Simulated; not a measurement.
# LaF3 (I4/mmm): a single-point run

Aim: a sound single-point run of LaF3 (I4/mmm). The structure is shown as the input types it.

The COD entry that gives the cell may itself be a prediction, so a difference from it is no test against experiment.

Program: an electronic-structure code. Level of theory: DFT PBE, scalar-relativistic, plane waves, PAW. These are calculated values, not measurements.

**1. The starting structure**

Symmetry: I4/mmm, No. 139, tetragonal system. The conventional cell has a = 3.887 Å, b = 3.887 Å, c = 6.676 Å, α = 90.00°, β = 90.00°, γ = 90.00°. La (site symmetry 4/mmm) has 12 F at 2.56 to 2.75 Å as nearest neighbours. F (site symmetry -4m2) has 4 La at 2.56 Å and 4 F at 2.56 Å as nearest neighbours. F (site symmetry 4/mmm) is surrounded by 8 F at 2.56 Å and 4 La at 2.75 Å.

Coordinates:

```cif
data_structure
_symmetry_space_group_name_H-M 'P 1'
_symmetry_Int_Tables_number 1
_cell_length_a 4.3240
_cell_length_b 4.3240
_cell_length_c 4.3240
_cell_angle_alpha 126.576
_cell_angle_beta 126.576
_cell_angle_gamma 78.944
_cell_volume 50.44
loop_
_atom_site_label
_atom_site_type_symbol
_atom_site_fract_x
_atom_site_fract_y
_atom_site_fract_z
_atom_site_occupancy
La1 La 0.00000 0.00000 0.00000 1
F1 F 0.25000 0.75000 0.50000 1
F2 F 0.75000 0.25000 0.50000 1
F3 F 0.50000 0.50000 0.00000 1
```

**2. Running it**

input.yaml reads:

```yaml
crystal:
  lattice:
    - [-1.9436857448, 1.9436857448, 3.3378878214]
    - [1.9436857448, -1.9436857448, 3.3378878214]
    - [1.9436857448, 1.9436857448, -3.3378878214]
  atoms:
    - { symbol: La, position: [0.0, 0.0, 0.0] }
    - { symbol: F, position: [0.25, 0.75, 0.5] }
    - { symbol: F, position: [0.75, 0.25, 0.5] }
    - { symbol: F, position: [0.5, 0.5, 0.0] }
basis:
  ecutwfc: 420
  ecutrho_ratio: 4
kpoints:
  mp_grid: { grid: [12, 12, 12] }
hamiltonian:
  xc: pbe
scf:
  occupations: { method: fermi_dirac, width: 2.0 }
  max_iter: 80
output:
  forces: true
  stress: true
```

Run with:

```
$ dft run input.yaml --threads 2 --pin off --max-ram 3072MiB --backend cpu --events-out ev --progress --plain --runs-dir out
```

**Question.** How will this run end, and is anything wrong with its input?

The run converged and reported no error. It gives a pressure of 25 GPa, which is large; a structure far from rest gives such values too, whatever the setting.

In the input, scf.occupations.method is fermi_dirac; scf.occupations.width is 2.0. The width is far wider than usual, so occupations near the Fermi level are blurred and the entropy term grows. A Fermi-Dirac width of 2 eV is an electron temperature of 23200 K.

To check: set scf.occupations.method to gaussian and scf.occupations.width to 0.05.
